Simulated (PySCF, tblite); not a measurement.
# C3H4ClOS2Sc (+2), a cluster of ions: infrared bands, NMR shifts and interaction energy, part 2 of 3

tblite 0.8.0 and PySCF 2.14.0. Atoms count from 0, parts from 1.

### 6 Interaction energy: PBE0-D3(BJ)/def2-SVPD

What the job is given:

```
{"job": {"kind": "inter", "xc": "PBE0", "basis": "def2-SVPD", "disp": "d3bj", "pairs": false}, "charge": 2, "multiplicity": 1, "parts": [{"atoms": "0-10", "charge": -1, "multiplicity": 1}, {"atoms": "11-11", "charge": 3, "multiplicity": 1}]}
C     -1.704920     0.264013     0.847999
S     -0.997193    -0.905361    -0.278126
O     -1.184528    -0.269226    -1.746928
C      0.779352    -0.537895    -0.396656
Cl     1.483497    -1.765729    -1.386539
C      1.282615     0.740823    -0.235900
S      2.312716     1.385807    -1.436569
H     -1.366542     1.296251     0.686415
H     -2.795125     0.177531     0.697114
H     -1.451867    -0.111753     1.855901
H      0.868952     1.408216     0.538175
Sc     0.505970     0.253961    -2.604411
```

With the program's defaults for keys left out, this is: PBE0-D3(BJ)/def2-SVPD interaction energy, counterpoise and uncorrected, gas phase.

Log:

```text
part 1, own basis, geometry of the cluster
coarse grid: 11696 points
cycle   1  E = -1446.9255556464  dE =  9.874e-01  |g| = 9.876e-01  |ddm| = 5.262e+00
cycle   2  E = -1443.9423606507  dE =  2.983e+00  |g| = 3.401e+00  |ddm| = 9.163e+00
cycle   3  E = -1447.1406328331  dE = -3.198e+00  |g| = 3.301e-01  |ddm| = 8.495e+00
cycle   4  E = -1447.1466757160  dE = -6.043e-03  |g| = 3.232e-01  |ddm| = 1.153e+00
cycle   5  E = -1447.1752744760  dE = -2.860e-02  |g| = 9.080e-02  |ddm| = 6.139e-01
cycle   6  E = -1447.1773572310  dE = -2.083e-03  |g| = 2.675e-02  |ddm| = 2.044e-01
cycle   7  E = -1447.1775334833  dE = -1.763e-04  |g| = 9.399e-03  |ddm| = 6.521e-02
cycle   8  E = -1447.1775548218  dE = -2.134e-05  |g| = 3.504e-03  |ddm| = 1.940e-02
cycle   9  E = -1447.1775579454  dE = -3.124e-06  |g| = 9.871e-04  |ddm| = 6.456e-03
final grid: 101560 points
cycle  10  E = -1447.3275430933  dE = -5.709e-06  |g| = 1.244e-02  |ddm| = 7.953e-02
cycle  11  E = -1447.3274201684  dE =  1.229e-04  |g| = 2.510e-02  |ddm| = 5.601e-02
cycle  12  E = -1447.3275804781  dE = -1.603e-04  |g| = 3.440e-03  |ddm| = 4.118e-02
cycle  13  E = -1447.3275831812  dE = -2.703e-06  |g| = 5.695e-04  |ddm| = 4.689e-03
cycle  14  E = -1447.3275832606  dE = -7.943e-08  |g| = 2.001e-04  |ddm| = 1.247e-03
cycle  15  E = -1447.3275832699  dE = -9.260e-09  |g| = 7.465e-05  |ddm| = 4.188e-04
cycle  16  E = -1447.3275832710  dE = -1.163e-09  |g| = 3.737e-05  |ddm| = 1.776e-04
cycle  17  E = -1447.3275832714  dE = -4.025e-10  |g| = 7.107e-06  |ddm| = 7.276e-05
converged SCF energy = -1447.3275832714

part 2, own basis, geometry of the cluster
coarse grid: 7440 points
cycle   1  E = -758.6666340867  dE =  1.397e+00  |g| = 6.039e-02  |ddm| = 2.276e+00
cycle   2  E = -758.6675626163  dE = -9.285e-04  |g| = 2.456e-03  |ddm| = 7.319e-02
cycle   3  E = -758.6675636727  dE = -1.056e-06  |g| = 3.425e-05  |ddm| = 3.270e-03
final grid: 13040 points
cycle   4  E = -758.6675746697  dE = -3.643e-10  |g| = 1.141e-06  |ddm| = 4.414e-05
converged SCF energy = -758.6675746697

part 1, own basis, relaxed alone
coarse grid: 11696 points
cycle   1  E = -1447.0306864251  dE =  1.014e+00  |g| = 9.047e-01  |ddm| = 5.839e+00
cycle   2  E = -1445.9866138075  dE =  1.044e+00  |g| = 2.348e+00  |ddm| = 4.276e+00
cycle   3  E = -1447.2197752522  dE = -1.233e+00  |g| = 2.093e-01  |ddm| = 3.371e+00
cycle   4  E = -1447.2291065416  dE = -9.331e-03  |g| = 1.218e-01  |ddm| = 6.551e-01
cycle   5  E = -1447.2329749557  dE = -3.868e-03  |g| = 2.797e-02  |ddm| = 2.700e-01
cycle   6  E = -1447.2331789122  dE = -2.040e-04  |g| = 8.906e-03  |ddm| = 6.834e-02
cycle   7  E = -1447.2331982508  dE = -1.934e-05  |g| = 2.899e-03  |ddm| = 1.698e-02
cycle   8  E = -1447.2332003484  dE = -2.098e-06  |g| = 4.327e-04  |ddm| = 4.881e-03
final grid: 101560 points
cycle   9  E = -1447.3827143913  dE = -1.037e-05  |g| = 1.049e-02  |ddm| = 9.577e-02
cycle  10  E = -1447.3826460770  dE =  6.831e-05  |g| = 1.944e-02  |ddm| = 4.535e-02
cycle  11  E = -1447.3827403040  dE = -9.423e-05  |g| = 3.045e-03  |ddm| = 3.194e-02
cycle  12  E = -1447.3827424372  dE = -2.133e-06  |g| = 3.653e-04  |ddm| = 4.610e-03
cycle  13  E = -1447.3827424715  dE = -3.434e-08  |g| = 1.306e-04  |ddm| = 8.801e-04
cycle  14  E = -1447.3827424758  dE = -4.272e-09  |g| = 4.591e-05  |ddm| = 2.915e-04
cycle  15  E = -1447.3827424763  dE = -5.425e-10  |g| = 1.410e-05  |ddm| = 1.093e-04
converged SCF energy = -1447.3827424763

part 2, own basis, relaxed alone: E = -758.6675746697 (as before)

cluster
final grid: 114600 points
cycle   1  E = -2179.8327892981  dE =  2.665e+01  |g| = 8.239e+00  |ddm| = 1.211e+01
cycle   2  E = -2050.1082010984  dE =  1.297e+02  |g| = 1.741e+01  |ddm| = 1.025e+02
cycle   3  E = -2165.1262762925  dE = -1.150e+02  |g| = 5.869e+00  |ddm| = 1.023e+02
cycle   4  E = -2145.3968056304  dE =  1.973e+01  |g| = 1.015e+01  |ddm| = 7.978e+01
cycle   5  E = -2167.9715714247  dE = -2.257e+01  |g| = 8.719e+00  |ddm| = 4.729e+01
cycle   6  E = -2169.7608565496  dE = -1.789e+00  |g| = 8.682e+00  |ddm| = 4.443e+00
cycle   7  E = -2169.7145973036  dE =  4.626e-02  |g| = 8.680e+00  |ddm| = 3.586e-01
cycle   8  E = -2169.6246357984  dE =  8.996e-02  |g| = 8.684e+00  |ddm| = 3.873e-01
cycle   9  E = -2169.6301022383  dE = -5.466e-03  |g| = 8.688e+00  |ddm| = 3.632e-01
cycle  10  E = -2160.9651908029  dE =  8.665e+00  |g| = 9.450e+00  |ddm| = 2.805e+01
cycle  11  E = -2171.7643161162  dE = -1.080e+01  |g| = 8.336e+00  |ddm| = 4.094e+01
cycle  12  E = -2114.7891054516  dE =  5.698e+01  |g| = 1.136e+01  |ddm| = 4.095e+01
cycle  13  E = -2164.5815643023  dE = -4.979e+01  |g| = 8.995e+00  |ddm| = 4.055e+01
cycle  14  E = -2201.0975621222  dE = -3.652e+01  |g| = 4.443e+00  |ddm| = 2.447e+01
cycle  15  E = -2201.4270376646  dE = -3.295e-01  |g| = 3.491e+00  |ddm| = 1.080e+01
cycle  16  E = -2203.4290040871  dE = -2.002e+00  |g| = 3.111e+00  |ddm| = 1.175e+01
cycle  17  E = -2207.0881299985  dE = -3.659e+00  |g| = 5.343e-01  |ddm| = 8.222e+00
cycle  18  E = -2207.0730220360  dE =  1.511e-02  |g| = 6.313e-01  |ddm| = 1.903e+00
cycle  19  E = -2207.1675666776  dE = -9.454e-02  |g| = 9.423e-02  |ddm| = 9.283e-01
cycle  20  E = -2207.1695734100  dE = -2.007e-03  |g| = 4.462e-02  |ddm| = 2.282e-01
cycle  21  E = -2207.1699734942  dE = -4.001e-04  |g| = 3.030e-02  |ddm| = 1.331e-01
cycle  22  E = -2207.1702337709  dE = -2.603e-04  |g| = 7.453e-03  |ddm| = 6.357e-02
cycle  23  E = -2207.1702478433  dE = -1.407e-05  |g| = 3.122e-03  |ddm| = 2.214e-02
cycle  24  E = -2207.1702502375  dE = -2.394e-06  |g| = 1.173e-03  |ddm| = 8.827e-03
cycle  25  E = -2207.1702505919  dE = -3.544e-07  |g| = 2.663e-04  |ddm| = 3.083e-03
cycle  26  E = -2207.1702506162  dE = -2.424e-08  |g| = 1.571e-04  |ddm| = 7.736e-04
cycle  27  E = -2207.1702506232  dE = -7.041e-09  |g| = 1.081e-04  |ddm| = 7.063e-04
cycle  28  E = -2207.1702506267  dE = -3.499e-09  |g| = 2.947e-05  |ddm| = 3.133e-04
cycle  29  E = -2207.1702506271  dE = -3.720e-10  |g| = 1.028e-05  |ddm| = 1.193e-04
converged SCF energy = -2207.1702506271

part 1 in the basis of the cluster
final grid: 114600 points
cycle   1  E = -1447.3304867367  dE = -2.885e-03  |g| = 4.793e-03  |ddm| = 1.681e+00
cycle   2  E = -1447.3304927238  dE = -5.987e-06  |g| = 3.540e-03  |ddm| = 8.871e-02
cycle   3  E = -1447.3304931409  dE = -4.172e-07  |g| = 3.400e-03  |ddm| = 1.371e-02
cycle   4  E = -1447.3304957930  dE = -2.652e-06  |g| = 7.061e-04  |ddm| = 5.900e-03
cycle   5  E = -1447.3304959119  dE = -1.189e-07  |g| = 1.406e-04  |ddm| = 1.496e-03
cycle   6  E = -1447.3304959162  dE = -4.260e-09  |g| = 7.776e-05  |ddm| = 4.051e-04
cycle   7  E = -1447.3304959177  dE = -1.550e-09  |g| = 2.265e-05  |ddm| = 1.700e-04
cycle   8  E = -1447.3304959179  dE = -1.442e-10  |g| = 7.014e-06  |ddm| = 5.837e-05
converged SCF energy = -1447.3304959179

part 2 in the basis of the cluster
final grid: 114600 points
cycle   1  E = -758.6777611493  dE = -1.019e-02  |g| = 1.642e-02  |ddm| = 2.749e+00
cycle   2  E = -758.6778055981  dE = -4.445e-05  |g| = 4.814e-03  |ddm| = 1.378e-01
cycle   3  E = -758.6778093369  dE = -3.739e-06  |g| = 1.460e-03  |ddm| = 1.594e-02
cycle   4  E = -758.6778097276  dE = -3.907e-07  |g| = 8.377e-06  |ddm| = 2.127e-03
cycle   5  E = -758.6778097277  dE = -1.603e-11  |g| = 4.055e-07  |ddm| = 2.028e-05
converged SCF energy = -758.6778097277

Interaction energy (kcal/mol)
  counterpoise     -731.899
  uncorrected      -740.137
  dispersion part    -2.767
  deformation        34.431
  binding          -697.468

Decomposition of the uncorrected value (kcal/mol)
  electrostatic    -461.028
  Pauli             155.096
  orbital          -431.438
  dispersion         -2.767

Charge of each part in the cluster: -0.259 2.259
```

Wall time 97 s (1 thread of Intel Xeon 6975P-C, shared host); peak memory 0.68 GiB.

Contacts at this geometry (a selection, picked against the atoms' radii; other short pairs can be missing):

| atoms | distance (Å) | kind (by distance and angle) | angle (°) |
| --- | --- | --- | --- |
| O2···Sc11 | 1.97 | bonding distance | – |
| C3···Sc11 | 2.36 | bonding distance | – |
| S6···Sc11 | 2.43 | bonding distance | – |
| Cl4···Sc11 | 2.55 | bonding distance | – |
| C5···Sc11 | 2.54 | bonding distance | – |

The decomposition goes in steps from the parts' own densities: electrostatics between them unchanged, then the rise on making their orbitals orthogonal (called Pauli here; it holds the exchange-correlation between the parts too, so it can be small or negative at long range), then orbital relaxation, then the dispersion term. Charges of the parts share the cluster's density out in proportion to the parts' own densities.

The SCF energies in the log hold no dispersion term; the tabulated energies do.

The parts:

| part | SMILES | deformation (kcal/mol) | HOMO alone (eV) | charge in the cluster (e) |
| --- | --- | --- | --- | --- |
| 1 | CS(=O)/C(Cl)=C/[S-] | 34.43 | -1.29 | -0.259 |
| 2 | [Sc+3] | 0.00 | -68.45 | 2.259 |

The parts are deformed by 34.43 kcal/mol, far from their own shapes, so the interaction energy overstates the binding by that much, and the relaxed parts may be other isomers.

### 7 Interaction energy: revPBE-D3(BJ)/def2-SVPD

The job, as its differences from that of step 6:

```diff
@@ -1,2 +1,2 @@
-{"job": {"kind": "inter", "xc": "PBE0", "basis": "def2-SVPD", "disp": "d3bj", "pairs": false}, "charge": 2, "multiplicity": 1, "parts": [{"atoms": "0-10", "charge": -1, "multiplicity": 1}, {"atoms": "11-11", "charge": 3, "multiplicity": 1}]}
+{"job": {"kind": "inter", "xc": "revPBE", "basis": "def2-SVPD", "disp": "d3bj"}, "charge": 2, "multiplicity": 1, "parts": [{"atoms": "0-10", "charge": -1, "multiplicity": 1}, {"atoms": "11-11", "charge": 3, "multiplicity": 1}]}
 C     -1.704920     0.264013     0.847999
```

With the program's defaults for keys left out, this is: revPBE-D3(BJ)/def2-SVPD interaction energy, counterpoise and uncorrected, gas phase.

Log:

```text
part 1, own basis, geometry of the cluster
coarse grid: 11696 points
cycle   1  E = -1447.2072970989  dE =  9.246e-01  |g| = 1.076e+00  |ddm| = 5.589e+00
cycle   2  E = -1439.2625271466  dE =  7.945e+00  |g| = 4.259e+00  |ddm| = 3.419e+01
cycle   3  E = -1447.4273800163  dE = -8.165e+00  |g| = 4.964e-01  |ddm| = 3.399e+01
cycle   4  E = -1447.4315033102  dE = -4.123e-03  |g| = 5.037e-01  |ddm| = 1.614e+00
cycle   5  E = -1447.4879520618  dE = -5.645e-02  |g| = 2.358e-01  |ddm| = 1.165e+00
cycle   6  E = -1447.5029208982  dE = -1.497e-02  |g| = 7.471e-02  |ddm| = 5.378e-01
cycle   7  E = -1447.5041226646  dE = -1.202e-03  |g| = 4.653e-02  |ddm| = 2.011e-01
cycle   8  E = -1447.5047204426  dE = -5.978e-04  |g| = 1.046e-02  |ddm| = 7.741e-02
cycle   9  E = -1447.5047525860  dE = -3.214e-05  |g| = 2.921e-03  |ddm| = 2.158e-02
cycle  10  E = -1447.5047525630  dE =  2.296e-08  |g| = 2.778e-03  |ddm| = 9.931e-03
final grid: 101560 points
cycle  11  E = -1447.7024771511  dE =  1.522e-05  |g| = 1.935e-02  |ddm| = 1.301e-01
cycle  12  E = -1447.7017871785  dE =  6.900e-04  |g| = 5.567e-02  |ddm| = 9.607e-02
cycle  13  E = -1447.7025434052  dE = -7.562e-04  |g| = 1.080e-02  |ddm| = 8.149e-02
cycle  14  E = -1447.7025696739  dE = -2.627e-05  |g| = 2.017e-03  |ddm| = 1.359e-02
cycle  15  E = -1447.7025708429  dE = -1.169e-06  |g| = 6.228e-04  |ddm| = 4.168e-03
cycle  16  E = -1447.7025709272  dE = -8.432e-08  |g| = 2.588e-04  |ddm| = 1.279e-03
cycle  17  E = -1447.7025709416  dE = -1.441e-08  |g| = 1.384e-04  |ddm| = 6.988e-04
cycle  18  E = -1447.7025709479  dE = -6.234e-09  |g| = 2.519e-05  |ddm| = 2.710e-04
cycle  19  E = -1447.7025709480  dE = -1.619e-10  |g| = 1.151e-05  |ddm| = 6.719e-05
converged SCF energy = -1447.7025709480

part 2, own basis, geometry of the cluster
coarse grid: 7440 points
cycle   1  E = -758.7413149909  dE =  1.418e+00  |g| = 4.514e-02  |ddm| = 2.276e+00
cycle   2  E = -758.7418297726  dE = -5.148e-04  |g| = 3.963e-03  |ddm| = 5.756e-02
cycle   3  E = -758.7418333459  dE = -3.573e-06  |g| = 1.415e-05  |ddm| = 5.371e-03
final grid: 13040 points
cycle   4  E = -758.7418427582  dE = -1.679e-10  |g| = 1.303e-06  |ddm| = 1.934e-05
converged SCF energy = -758.7418427582

part 1, own basis, relaxed alone
coarse grid: 11696 points
cycle   1  E = -1447.3056264543  dE =  9.394e-01  |g| = 1.003e+00  |ddm| = 6.384e+00
cycle   2  E = -1442.6114771791  dE =  4.694e+00  |g| = 3.863e+00  |ddm| = 2.332e+01
cycle   3  E = -1447.4724542510  dE = -4.861e+00  |g| = 4.960e-01  |ddm| = 2.303e+01
cycle   4  E = -1447.5030274908  dE = -3.057e-02  |g| = 4.059e-01  |ddm| = 1.622e+00
cycle   5  E = -1447.5452861296  dE = -4.226e-02  |g| = 1.722e-01  |ddm| = 1.010e+00
cycle   6  E = -1447.5531801594  dE = -7.894e-03  |g| = 4.545e-02  |ddm| = 3.646e-01
cycle   7  E = -1447.5537823043  dE = -6.021e-04  |g| = 1.453e-02  |ddm| = 1.026e-01
cycle   8  E = -1447.5538321333  dE = -4.983e-05  |g| = 4.389e-03  |ddm| = 3.036e-02
cycle   9  E = -1447.5538376887  dE = -5.555e-06  |g| = 2.046e-03  |ddm| = 1.152e-02
final grid: 101560 points
cycle  10  E = -1447.7509112776  dE =  5.445e-05  |g| = 2.294e-02  |ddm| = 1.568e-01
cycle  11  E = -1447.7499695084  dE =  9.418e-04  |g| = 6.570e-02  |ddm| = 1.221e-01
cycle  12  E = -1447.7510161017  dE = -1.047e-03  |g| = 9.489e-03  |ddm| = 9.899e-02
cycle  13  E = -1447.7510384744  dE = -2.237e-05  |g| = 1.732e-03  |ddm| = 1.515e-02
cycle  14  E = -1447.7510392532  dE = -7.789e-07  |g| = 4.971e-04  |ddm| = 3.149e-03
cycle  15  E = -1447.7510393320  dE = -7.881e-08  |g| = 1.364e-04  |ddm| = 1.159e-03
cycle  16  E = -1447.7510393370  dE = -4.984e-09  |g| = 5.372e-05  |ddm| = 3.131e-04
cycle  17  E = -1447.7510393377  dE = -7.017e-10  |g| = 2.249e-05  |ddm| = 1.402e-04
converged SCF energy = -1447.7510393377

part 2, own basis, relaxed alone: E = -758.7418427582 (as before)

cluster
final grid: 114600 points
cycle   1  E = -2177.3924615963  dE =  2.951e+01  |g| = 8.365e+00  |ddm| = 1.475e+01
cycle   2  E = -2036.3055908556  dE =  1.411e+02  |g| = 1.791e+01  |ddm| = 1.354e+02
cycle   3  E = -2162.5805160318  dE = -1.263e+02  |g| = 6.458e+00  |ddm| = 1.355e+02
cycle   4  E = -2144.7604146597  dE =  1.782e+01  |g| = 1.016e+01  |ddm| = 6.709e+01
cycle   5  E = -2168.1826247629  dE = -2.342e+01  |g| = 8.949e+00  |ddm| = 4.013e+01
cycle   6  E = -2170.4262502006  dE = -2.244e+00  |g| = 8.983e+00  |ddm| = 6.864e+00
cycle   7  E = -2170.0450455172  dE =  3.812e-01  |g| = 8.967e+00  |ddm| = 1.818e+00
cycle   8  E = -2169.7312296424  dE =  3.138e-01  |g| = 9.015e+00  |ddm| = 1.563e+00
cycle   9  E = -2169.1703107970  dE =  5.609e-01  |g| = 9.115e+00  |ddm| = 2.368e+00
cycle  10  E = -2160.9061946937  dE =  8.264e+00  |g| = 9.559e+00  |ddm| = 2.498e+01
cycle  11  E = -2173.2623949857  dE = -1.236e+01  |g| = 8.573e+00  |ddm| = 4.136e+01
cycle  12  E = -2102.9848534826  dE =  7.028e+01  |g| = 1.161e+01  |ddm| = 4.610e+01
cycle  13  E = -2139.0036131809  dE = -3.602e+01  |g| = 1.109e+01  |ddm| = 5.063e+01
cycle  14  E = -2197.5874496714  dE = -5.858e+01  |g| = 4.885e+00  |ddm| = 3.068e+01
cycle  15  E = -2192.9335910230  dE =  4.654e+00  |g| = 5.490e+00  |ddm| = 1.854e+01
cycle  16  E = -2206.5938104082  dE = -1.366e+01  |g| = 1.752e+00  |ddm| = 1.481e+01
cycle  17  E = -2206.2676490137  dE =  3.262e-01  |g| = 2.238e+00  |ddm| = 8.901e+00
cycle  18  E = -2207.4993083631  dE = -1.232e+00  |g| = 7.015e-01  |ddm| = 5.205e+00
cycle  19  E = -2207.5816998481  dE = -8.239e-02  |g| = 4.756e-01  |ddm| = 1.339e+00
cycle  20  E = -2207.6179373756  dE = -3.624e-02  |g| = 2.164e-01  |ddm| = 8.167e-01
cycle  21  E = -2207.6262872936  dE = -8.350e-03  |g| = 1.134e-01  |ddm| = 4.790e-01
cycle  22  E = -2207.6300097009  dE = -3.722e-03  |g| = 6.241e-02  |ddm| = 2.960e-01
cycle  23  E = -2207.6310779073  dE = -1.068e-03  |g| = 1.595e-02  |ddm| = 1.162e-01
cycle  24  E = -2207.6311499389  dE = -7.203e-05  |g| = 3.912e-03  |ddm| = 3.368e-02
cycle  25  E = -2207.6311517155  dE = -1.777e-06  |g| = 2.817e-03  |ddm| = 1.285e-02
cycle  26  E = -2207.6311542831  dE = -2.568e-06  |g| = 5.847e-04  |ddm| = 6.654e-03
cycle  27  E = -2207.6311543672  dE = -8.409e-08  |g| = 1.715e-04  |ddm| = 1.147e-03
cycle  28  E = -2207.6311543751  dE = -7.904e-09  |g| = 3.473e-05  |ddm| = 3.142e-04
cycle  29  E = -2207.6311543753  dE = -2.001e-10  |g| = 2.135e-05  |ddm| = 9.495e-05
converged SCF energy = -2207.6311543753

part 1 in the basis of the cluster
final grid: 114600 points
cycle   1  E = -1447.7055265031  dE = -2.958e-03  |g| = 4.081e-03  |ddm| = 1.822e+00
cycle   2  E = -1447.7055214407  dE =  5.062e-06  |g| = 6.139e-03  |ddm| = 3.559e-02
cycle   3  E = -1447.7055271237  dE = -5.683e-06  |g| = 4.052e-03  |ddm| = 1.662e-02
cycle   4  E = -1447.7055309170  dE = -3.793e-06  |g| = 1.051e-03  |ddm| = 6.654e-03
cycle   5  E = -1447.7055311919  dE = -2.750e-07  |g| = 2.901e-04  |ddm| = 2.294e-03
cycle   6  E = -1447.7055312115  dE = -1.956e-08  |g| = 1.545e-04  |ddm| = 8.307e-04
cycle   7  E = -1447.7055312171  dE = -5.552e-09  |g| = 9.222e-05  |ddm| = 4.419e-04
cycle   8  E = -1447.7055312193  dE = -2.232e-09  |g| = 2.602e-05  |ddm| = 1.925e-04
cycle   9  E = -1447.7055312195  dE = -1.819e-10  |g| = 7.465e-06  |ddm| = 5.326e-05
converged SCF energy = -1447.7055312195

part 2 in the basis of the cluster
final grid: 114600 points
cycle   1  E = -758.7524164186  dE = -1.057e-02  |g| = 2.411e-02  |ddm| = 2.894e+00
cycle   2  E = -758.7525108285  dE = -9.441e-05  |g| = 8.721e-03  |ddm| = 2.438e-01
cycle   3  E = -758.7525227815  dE = -1.195e-05  |g| = 3.255e-03  |ddm| = 3.512e-02
cycle   4  E = -758.7525248277  dE = -2.046e-06  |g| = 1.755e-05  |ddm| = 4.578e-03
cycle   5  E = -758.7525248278  dE = -6.617e-11  |g| = 1.005e-06  |ddm| = 3.134e-05
converged SCF energy = -758.7525248278

Interaction energy (kcal/mol)
  counterpoise     -741.812
  uncorrected      -750.373
  dispersion part    -5.681
  deformation        29.954
  binding          -711.858

Decomposition of the uncorrected value (kcal/mol)
  electrostatic    -445.844
  Pauli             160.190
  orbital          -459.037
  dispersion         -5.681

Charge of each part in the cluster: -0.169 2.169
```

Wall time 99 s (1 thread of Intel Xeon 6975P-C, shared host); peak memory 0.64 GiB.

In short: -741.8 kcal/mol with counterpoise, basis-set superposition error 8.56.

The parts are deformed by 29.95 kcal/mol, far from their own shapes, so the interaction energy overstates the binding by that much, and the relaxed parts may be other isomers.

(Continued in part 3 of 3.)
